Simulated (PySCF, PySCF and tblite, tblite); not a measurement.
# C₆H₈O₂: conformers and averaged spectra, part 4 of 4

PySCF and tblite. Atoms count from 0. The steps go on from the part before.

### 16 Shieldings, conformer 3: wB97X/cc-pVDZ

Job settings and geometry (Å):

```
{"job": {"xc": "wB97X", "basis": "cc-pVDZ", "kind": "nmr", "pop": false}, "charge": 0, "multiplicity": 1}
O     -2.212989     2.006953    -0.093650
C     -1.296562     1.226486    -0.013589
C      0.112479     1.667054     0.031271
C      1.130702     0.814341     0.147028
C      0.932620    -0.676234     0.256854
O      1.998734    -1.393009    -0.326955
C     -0.355336    -1.086139    -0.461576
C     -1.530313    -0.271551     0.074164
H      0.269482     2.737799    -0.042419
H      2.160012     1.160471     0.164086
H      0.849437    -0.933600     1.332884
H      2.838585    -1.166721     0.091435
H     -0.228115    -0.910173    -1.533464
H     -0.530643    -2.154000    -0.312220
H     -2.452993    -0.511614    -0.458477
H     -1.692696    -0.501119     1.133218
```

What it wrote:

```text
coarse grid: 13648 points
cycle   1  E = -383.5691658964  dE =  1.778e+00  |g| = 1.026e+00  |ddm| = 7.300e+00
cycle   2  E = -383.4273848267  dE =  1.418e-01  |g| = 1.407e+00  |ddm| = 3.323e+00
cycle   3  E = -383.7891222418  dE = -3.617e-01  |g| = 1.145e-01  |ddm| = 1.884e+00
cycle   4  E = -383.7915372904  dE = -2.415e-03  |g| = 6.540e-02  |ddm| = 2.275e-01
cycle   5  E = -383.7924027837  dE = -8.655e-04  |g| = 1.309e-02  |ddm| = 1.031e-01
cycle   6  E = -383.7924626915  dE = -5.991e-05  |g| = 4.721e-03  |ddm| = 3.168e-02
cycle   7  E = -383.7924728141  dE = -1.012e-05  |g| = 1.629e-03  |ddm| = 1.418e-02
cycle   8  E = -383.7924743344  dE = -1.520e-06  |g| = 4.467e-04  |ddm| = 6.586e-03
final grid: 132640 points
cycle   9  E = -383.8070089918  dE = -9.795e-05  |g| = 5.326e-03  |ddm| = 8.277e-02
cycle  10  E = -383.8070118121  dE = -2.820e-06  |g| = 4.898e-03  |ddm| = 1.847e-02
cycle  11  E = -383.8070160214  dE = -4.209e-06  |g| = 1.069e-03  |ddm| = 7.105e-03
cycle  12  E = -383.8070162336  dE = -2.122e-07  |g| = 4.457e-04  |ddm| = 2.526e-03
cycle  13  E = -383.8070162889  dE = -5.530e-08  |g| = 7.405e-05  |ddm| = 9.361e-04
cycle  14  E = -383.8070162906  dE = -1.672e-09  |g| = 3.869e-05  |ddm| = 2.047e-04
cycle  15  E = -383.8070162911  dE = -5.442e-10  |g| = 8.838e-06  |ddm| = 1.208e-04
converged SCF energy = -383.8070162911

GIAO shielding tensors (ppm)
atom      isotropic    diamagn.    paramagn.     s11        s22        s33       span
  0 O     -275.368     398.171    -673.539   -862.800   -326.372    363.069   1225.869
  1 C        7.249     249.935    -242.686    -73.351    -27.678    122.776    196.126
  2 C       72.498     254.349    -181.851    -20.511     82.052    155.954    176.465
  3 C       44.653     257.865    -213.212    -72.455     56.312    150.102    222.557
  4 C      131.937     247.910    -115.974    113.437    119.215    163.158     49.721
  5 O      295.696     382.463     -86.767    251.322    284.801    350.964     99.642
  6 C      166.734     246.973     -80.239    149.982    166.196    184.024     34.042
  7 C      163.716     251.257     -87.541    151.642    155.697    183.810     32.168
  8 H       25.940      30.444      -4.503     24.394     24.485     28.942      4.548
  9 H       24.840      31.824      -6.983     21.058     24.806     28.656      7.598
 10 H       27.125      32.412      -5.287     23.354     27.464     30.557      7.203
 11 H       31.682      31.272       0.410     23.378     27.868     43.800     20.422
 12 H       29.854      32.010      -2.156     26.496     29.170     33.897      7.400
 13 H       29.564      29.998      -0.434     25.037     28.640     35.016      9.979
 14 H       29.397      29.758      -0.361     25.216     28.482     34.494      9.278
 15 H       29.708      31.482      -1.774     26.424     28.556     34.144      7.720
```

It took 23 s on 1 thread of Intel Xeon at 2.60GHz, shared host; peak memory 0.88 GiB.

In short: HOMO -9.39 eV, LUMO 0.84 eV; dipole 3.35 D.

### 17 Single-point energy, conformer 3: OLYP/cc-pVDZ

Changed since step 16:

```diff
@@ -1,2 +1,2 @@
-{"job": {"xc": "wB97X", "basis": "cc-pVDZ", "kind": "nmr", "pop": false}, "charge": 0, "multiplicity": 1}
+{"job": {"xc": "OLYP", "basis": "cc-pVDZ", "kind": "sp"}, "charge": 0, "multiplicity": 1}
 O     -2.212989     2.006953    -0.093650
```

What it wrote:

```text
coarse grid: 13648 points
cycle   1  E = -383.5157303317  dE =  1.148e+00  |g| = 1.076e+00  |ddm| = 8.030e+00
cycle   2  E = -380.7731669130  dE =  2.743e+00  |g| = 3.026e+00  |ddm| = 5.811e+00
cycle   3  E = -383.3967317267  dE = -2.624e+00  |g| = 1.126e+00  |ddm| = 4.882e+00
cycle   4  E = -383.7470715779  dE = -3.503e-01  |g| = 1.825e-01  |ddm| = 1.615e+00
cycle   5  E = -383.7319625468  dE =  1.511e-02  |g| = 2.937e-01  |ddm| = 6.342e-01
cycle   6  E = -383.7555270481  dE = -2.356e-02  |g| = 4.492e-02  |ddm| = 4.559e-01
cycle   7  E = -383.7559857542  dE = -4.587e-04  |g| = 1.883e-02  |ddm| = 9.321e-02
cycle   8  E = -383.7560759446  dE = -9.019e-05  |g| = 3.300e-03  |ddm| = 3.520e-02
cycle   9  E = -383.7560782254  dE = -2.281e-06  |g| = 1.072e-03  |ddm| = 6.561e-03
final grid: 132640 points
cycle  10  E = -383.7681616138  dE =  2.357e-05  |g| = 2.670e-02  |ddm| = 1.195e-01
cycle  11  E = -383.7671131072  dE =  1.049e-03  |g| = 7.498e-02  |ddm| = 1.270e-01
cycle  12  E = -383.7682954607  dE = -1.182e-03  |g| = 8.775e-03  |ddm| = 9.755e-02
cycle  13  E = -383.7683128498  dE = -1.739e-05  |g| = 1.207e-03  |ddm| = 1.378e-02
cycle  14  E = -383.7683130956  dE = -2.458e-07  |g| = 6.200e-04  |ddm| = 2.609e-03
cycle  15  E = -383.7683131982  dE = -1.026e-07  |g| = 1.704e-04  |ddm| = 1.055e-03
cycle  16  E = -383.7683132053  dE = -7.083e-09  |g| = 4.277e-05  |ddm| = 2.920e-04
cycle  17  E = -383.7683132056  dE = -3.964e-10  |g| = 9.943e-06  |ddm| = 7.457e-05
converged SCF energy = -383.7683132056
```

It took 23 s on 1 thread of Intel Xeon at 2.60GHz, shared host; peak memory 0.6 GiB.

Key values: HOMO -5.12 eV, LUMO -2.13 eV; dipole 3.23 D.

### 18 Shieldings, conformer 4: wB97X/cc-pVDZ

Job settings and geometry (Å):

```
{"job": {"xc": "wB97X", "basis": "cc-pVDZ", "kind": "nmr", "pop": false}, "charge": 0, "multiplicity": 1}
O      2.591469    -1.226771    -0.002116
C      1.531619    -0.651529     0.011021
C      1.431538     0.810433     0.211557
C      0.276047     1.473042     0.179615
C     -1.053550     0.799861    -0.078814
O     -1.756078     0.645847     1.137982
C     -0.859715    -0.541367    -0.801128
C      0.214327    -1.390426    -0.120857
H      2.372659     1.316281     0.401322
H      0.236133     2.539657     0.378544
H     -1.679502     1.456372    -0.700034
H     -1.213916     0.178029     1.786327
H     -1.810743    -1.078943    -0.807763
H     -0.569910    -0.344846    -1.837168
H     -0.102198    -1.654195     0.894034
H      0.384221    -2.322501    -0.663930
```

What it wrote:

```text
coarse grid: 13648 points
cycle   1  E = -383.5723382725  dE =  1.765e+00  |g| = 1.019e+00  |ddm| = 7.301e+00
cycle   2  E = -383.4301053742  dE =  1.422e-01  |g| = 1.402e+00  |ddm| = 3.176e+00
cycle   3  E = -383.7879457110  dE = -3.578e-01  |g| = 1.076e-01  |ddm| = 1.811e+00
cycle   4  E = -383.7900339891  dE = -2.088e-03  |g| = 6.515e-02  |ddm| = 2.124e-01
cycle   5  E = -383.7908639929  dE = -8.300e-04  |g| = 1.237e-02  |ddm| = 9.948e-02
cycle   6  E = -383.7909160344  dE = -5.204e-05  |g| = 4.588e-03  |ddm| = 3.038e-02
cycle   7  E = -383.7909241536  dE = -8.119e-06  |g| = 1.400e-03  |ddm| = 1.280e-02
final grid: 132640 points
cycle   8  E = -383.8072170412  dE = -9.927e-05  |g| = 5.646e-03  |ddm| = 8.240e-02
cycle   9  E = -383.8072209708  dE = -3.930e-06  |g| = 4.875e-03  |ddm| = 1.921e-02
cycle  10  E = -383.8072252450  dE = -4.274e-06  |g| = 1.086e-03  |ddm| = 7.087e-03
cycle  11  E = -383.8072254705  dE = -2.255e-07  |g| = 4.716e-04  |ddm| = 2.599e-03
cycle  12  E = -383.8072255408  dE = -7.031e-08  |g| = 1.040e-04  |ddm| = 1.061e-03
cycle  13  E = -383.8072255443  dE = -3.466e-09  |g| = 4.628e-05  |ddm| = 2.788e-04
cycle  14  E = -383.8072255454  dE = -1.098e-09  |g| = 1.290e-05  |ddm| = 1.689e-04
cycle  15  E = -383.8072255454  dE = -8.106e-11  |g| = 3.696e-06  |ddm| = 4.177e-05
converged SCF energy = -383.8072255454

GIAO shielding tensors (ppm)
atom      isotropic    diamagn.    paramagn.     s11        s22        s33       span
  0 O     -286.769     398.614    -685.383   -886.474   -330.073    356.241   1242.715
  1 C        6.988     250.303    -243.315    -73.211    -30.808    124.983    198.195
  2 C       71.136     254.628    -183.492    -23.620     81.250    155.778    179.398
  3 C       52.452     256.859    -204.408    -71.081     59.249    169.186    240.266
  4 C      137.410     246.560    -109.150    111.846    127.127    173.258     61.411
  5 O      296.057     388.122     -92.064    249.191    303.929    335.051     85.860
  6 C      167.286     248.558     -81.272    154.428    164.751    182.678     28.250
  7 C      167.353     251.543     -84.189    152.268    156.316    193.476     41.208
  8 H       25.838      30.516      -4.678     24.127     24.653     28.735      4.608
  9 H       24.607      30.478      -5.871     22.224     23.940     27.657      5.433
 10 H       27.573      30.220      -2.647     24.083     26.298     32.338      8.255
 11 H       31.438      34.739      -3.301     23.409     30.204     40.701     17.292
 12 H       29.686      30.443      -0.757     25.562     28.267     35.230      9.668
 13 H       29.860      32.175      -2.314     26.137     28.220     35.225      9.088
 14 H       29.552      32.871      -3.319     26.023     29.507     33.126      7.103
 15 H       29.529      30.289      -0.760     25.241     28.645     34.700      9.459
```

Wall time 24 s (1 thread of Intel Xeon at 2.60GHz, shared host); peak memory 0.88 GiB.

In short: HOMO -9.48 eV, LUMO 0.65 eV; dipole 1.84 D.

### 19 Single-point energy, conformer 4: OLYP/cc-pVDZ

Changed since step 18:

```diff
@@ -1,2 +1,2 @@
-{"job": {"xc": "wB97X", "basis": "cc-pVDZ", "kind": "nmr", "pop": false}, "charge": 0, "multiplicity": 1}
+{"job": {"xc": "OLYP", "basis": "cc-pVDZ", "kind": "sp"}, "charge": 0, "multiplicity": 1}
 O      2.591469    -1.226771    -0.002116
```

What it wrote:

```text
coarse grid: 13648 points
cycle   1  E = -383.5202662403  dE =  1.135e+00  |g| = 1.066e+00  |ddm| = 8.040e+00
cycle   2  E = -381.0246523477  dE =  2.496e+00  |g| = 2.982e+00  |ddm| = 5.434e+00
cycle   3  E = -383.4205117511  dE = -2.396e+00  |g| = 1.090e+00  |ddm| = 4.496e+00
cycle   4  E = -383.7488150193  dE = -3.283e-01  |g| = 1.603e-01  |ddm| = 1.685e+00
cycle   5  E = -383.7342624503  dE =  1.455e-02  |g| = 2.785e-01  |ddm| = 6.573e-01
cycle   6  E = -383.7555504700  dE = -2.129e-02  |g| = 4.332e-02  |ddm| = 4.385e-01
cycle   7  E = -383.7559907324  dE = -4.403e-04  |g| = 1.616e-02  |ddm| = 8.006e-02
cycle   8  E = -383.7560521523  dE = -6.142e-05  |g| = 4.139e-03  |ddm| = 2.932e-02
cycle   9  E = -383.7560555024  dE = -3.350e-06  |g| = 1.627e-03  |ddm| = 7.800e-03
final grid: 132640 points
cycle  10  E = -383.7683911377  dE =  4.275e-05  |g| = 2.896e-02  |ddm| = 1.189e-01
cycle  11  E = -383.7671526488  dE =  1.238e-03  |g| = 8.190e-02  |ddm| = 1.349e-01
cycle  12  E = -383.7685504106  dE = -1.398e-03  |g| = 8.742e-03  |ddm| = 1.036e-01
cycle  13  E = -383.7685677437  dE = -1.733e-05  |g| = 1.502e-03  |ddm| = 1.392e-02
cycle  14  E = -383.7685681557  dE = -4.120e-07  |g| = 6.709e-04  |ddm| = 3.038e-03
cycle  15  E = -383.7685682716  dE = -1.160e-07  |g| = 2.024e-04  |ddm| = 1.165e-03
cycle  16  E = -383.7685682818  dE = -1.017e-08  |g| = 5.018e-05  |ddm| = 3.363e-04
cycle  17  E = -383.7685682824  dE = -5.540e-10  |g| = 1.250e-05  |ddm| = 8.755e-05
converged SCF energy = -383.7685682824
```

Wall time 24 s (1 thread of Intel Xeon at 2.60GHz, shared host); peak memory 0.6 GiB.

This run: HOMO -5.22 eV, LUMO -2.30 eV; dipole 1.81 D.

### 20 The ensemble: properties at wB97X/cc-pVDZ

Job settings and geometry (Å):

```
{"job": {"study": "conf", "smiles": "O=C1C=C[C@H](O)CC1", "search": {"seed": 4402, "n_embed": 90, "ff_keep": 18, "window": 3.0, "nmax": 10, "temps": [150, 200, 250, 298.15, 400], "t_ref": 298.15, "order": 0.002}, "level": {"nmr": {"xc": "wB97X", "basis": "cc-pVDZ"}, "sp": {"xc": "OLYP", "basis": "cc-pVDZ"}, "alter": {"geometry": "GFN1-xTB"}, "change": "wB97X/cc-pVDZ; energies OLYP/cc-pVDZ; GFN1-xTB geometries", "top": 4}, "kind": "conf"}, "charge": 0, "multiplicity": 1}
O     -2.732541     1.019758     0.476433
C     -1.655202     0.559084     0.189809
C     -1.416112    -0.894661     0.095763
C     -0.221758    -1.411944    -0.193754
C      0.995344    -0.564183    -0.460023
O      2.178455    -1.231291    -0.088899
C      0.865054     0.791010     0.250376
C     -0.463565     1.447630    -0.122094
H     -2.279221    -1.523529     0.285906
H     -0.065196    -2.484780    -0.251196
H      1.074392    -0.400581    -1.547533
H      2.181404    -1.413057     0.859811
H      0.913112     0.633038     1.332567
H      1.701506     1.433526    -0.034306
H     -0.592153     2.401179     0.394395
H     -0.491117     1.647744    -1.198666
```

What it wrote:

```text
conformer  sym    E(xTB)   E(DFT)   G(298.15 K)  weight  dipole/D
    1     C1      0.000    0.000    0.000   0.6135    2.195
    2     C1      1.148    1.017    0.866   0.1421    3.346
    3     C1      1.377    1.575    1.305   0.0678    3.226
    4     C1      1.465    0.702    0.738   0.1766    1.814

mean shielding (ppm) by class
class atoms           150 K      200 K      250 K   298.15 K      400 K
  0 O  0           -277.626   -277.911   -278.106    -278.22   -278.324
  1 C  1              7.169      7.181      7.192      7.201      7.215
  2 C  2             71.334     71.397     71.458      71.51     71.592
  3 C  3             45.378     45.826     46.176     46.416     46.717
  4 C  4             132.66    132.868    133.023    133.124     133.24
  5 O  5            288.521    289.238    289.866    290.349    291.054
  6 C  6            163.487    163.747    163.975    164.151    164.409
  7 C  7            163.296    163.557    163.767    163.915     164.11
  8 H  8             25.893     25.889     25.886     25.884     25.882
  9 H  9             24.609     24.607     24.607     24.608     24.611
 10 H  10            27.296       27.3       27.3       27.3     27.296
 11 H  11            31.753     31.724     31.699     31.682     31.657
 12 H  12            30.259     30.201     30.151     30.113      30.06
 13 H  13            29.506     29.548     29.582     29.607     29.641
 14 H  14            29.466      29.47     29.473     29.475     29.476
 15 H  15            29.643     29.643     29.643     29.644     29.646
```

It took 3.1 min on 1 thread of Intel Xeon at 2.60GHz, shared host. This counts the runs that the step sums up.

Against the first level, at 298 K (shieldings, ppm; largest changes first):

```tsv
atoms	PBE0/pcSseg-1 in dichloromethane	wB97X/cc-pVDZ	change
C3	19.0	46.4	+27.4
C1	-19.3	7.2	+26.5
C2	52.3	71.5	+19.2
C4	114.6	133.1	+18.6
C7	146.7	163.9	+17.2
C6	149.1	164.2	+15.1
O5	280.6	290.3	+9.7
O0	-284.8	-278.2	+6.6
H11	30.12	31.68	+1.56
H9	24.02	24.61	+0.59
```

Weights: from PBE0/pcSseg-1 in dichloromethane energies 1: 54 %, 2: 20 %, 3: 14 %, 4: 7 %, 5: 3 %, 6: 2 %; from OLYP/cc-pVDZ energies 1: 61 %, 2: 14 %, 3: 7 %, 4: 18 % (with a dispersion term where the level has one and the same thermal terms, so they don't follow from the SCF energies alone). Times: 2.4 min and 3.1 min.

### 21 Summary of results

This closing draws on all 4 parts.

| quantity | value |
| --- | --- |
| conformers | 6; the first in weight is no. 1 (C1), 54 % at 298 K |
| root-mean-square dipole | 3.81 D |
| averaged 13C shifts (PBE0/pcSseg-1 in dichloromethane) | 207.1, 168.7, 135.4, 73.2, 41.0, 38.7 ppm |
| averaged 1H shifts (PBE0/pcSseg-1 in dichloromethane) | 7.67, 6.11, 4.89, 2.54, 2.54, 2.36, 1.95, 1.57 ppm |

**Reading.** At 298 K conformer 1 holds 54 % of the ensemble (83 % at 150 K, 43 % at 400 K). Among conformers over 5 %, C3 differs by 9.7 ppm, while the average moves by 2.1 ppm from 150 to 400 K. Protons on O, N, S or Se exchange and bind to solvent, so their values hold for the lone molecule only. Between PBE0/pcSseg-1 in dichloromethane and wB97X/cc-pVDZ, C3 changes most, by 27.4 ppm of raw shielding (the geometries differ too); the energies behind both averages, dispersion terms included where typed, rank the same conformer first.
